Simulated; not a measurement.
# AlCr2: the cost of one run

Method: DFT LDA, scalar-relativistic, plane waves, PAW.

### 1 The structure to begin with

It takes space group I4/mmm (No. 139, tetragonal). Conventional cell: a = 2.894 Å, b = 2.894 Å, c = 8.501 Å, α = 90.00°, β = 90.00°, γ = 90.00°. Around Al (site symmetry 4/mmm) lie 10 Cr at 2.58 to 2.68 Å and 4 Al at 2.89 Å. Cr (site symmetry 4mm) has 4 Cr at 2.33 Å and 5 Al at 2.58 to 2.68 Å as nearest neighbours.

As a file:

```
CELL_PARAMETERS angstrom
-1.44677 1.44677 4.25070
1.44677 -1.44677 4.25070
1.44677 1.44677 -4.25070
ATOMIC_POSITIONS crystal
Al 0.00000 0.00000 0.00000
Cr 0.31516 0.31516 0.00000
Cr 0.68484 0.68484 0.00000
```

This cell comes from an earlier session at LDA: 11.863 Å³/atom at -0.02 GPa, on a 18×18×18 mesh.

### 2 Antiferromagnetic, in the cell as typed

The input, input.yaml:

```yaml
crystal:
  lattice:
    - [-1.4467749986, 1.4467749986, 4.2507005745]
    - [1.4467749986, -1.4467749986, 4.2507005745]
    - [1.4467749986, 1.4467749986, -4.2507005745]
  atoms:
    - { symbol: Al, position: [0.0, 0.0, 0.0] }
    - { symbol: Cr, position: [0.3151581946, 0.3151581946, 0.0], spin: 2.0 }
    - { symbol: Cr, position: [0.6848418054, 0.6848418054, 0.0], spin: -2.0 }
basis:
  ecutwfc: 420
  ecutrho_ratio: 4
kpoints:
  mp_grid: { grid: [18, 18, 18] }
hamiltonian:
  xc: lda
scf:
  occupations: { method: gaussian, width: 0.05 }
  lower_state_search: "off"
output:
  forces: true
  stress: true
  eigenvalues: true
  populations: true
magnetization:
  spin_polarized: true
```

Run with:

```bash
> dft run input.yaml --threads 2 --pin off --max-ram 5120MiB --backend cpu --events-out ev --progress --plain --runs-dir out
```

Q: Estimate wall time and peak memory on 2 threads of Arm Neoverse V2, shared host.

About 78 s, with a peak of 0.89 GiB.
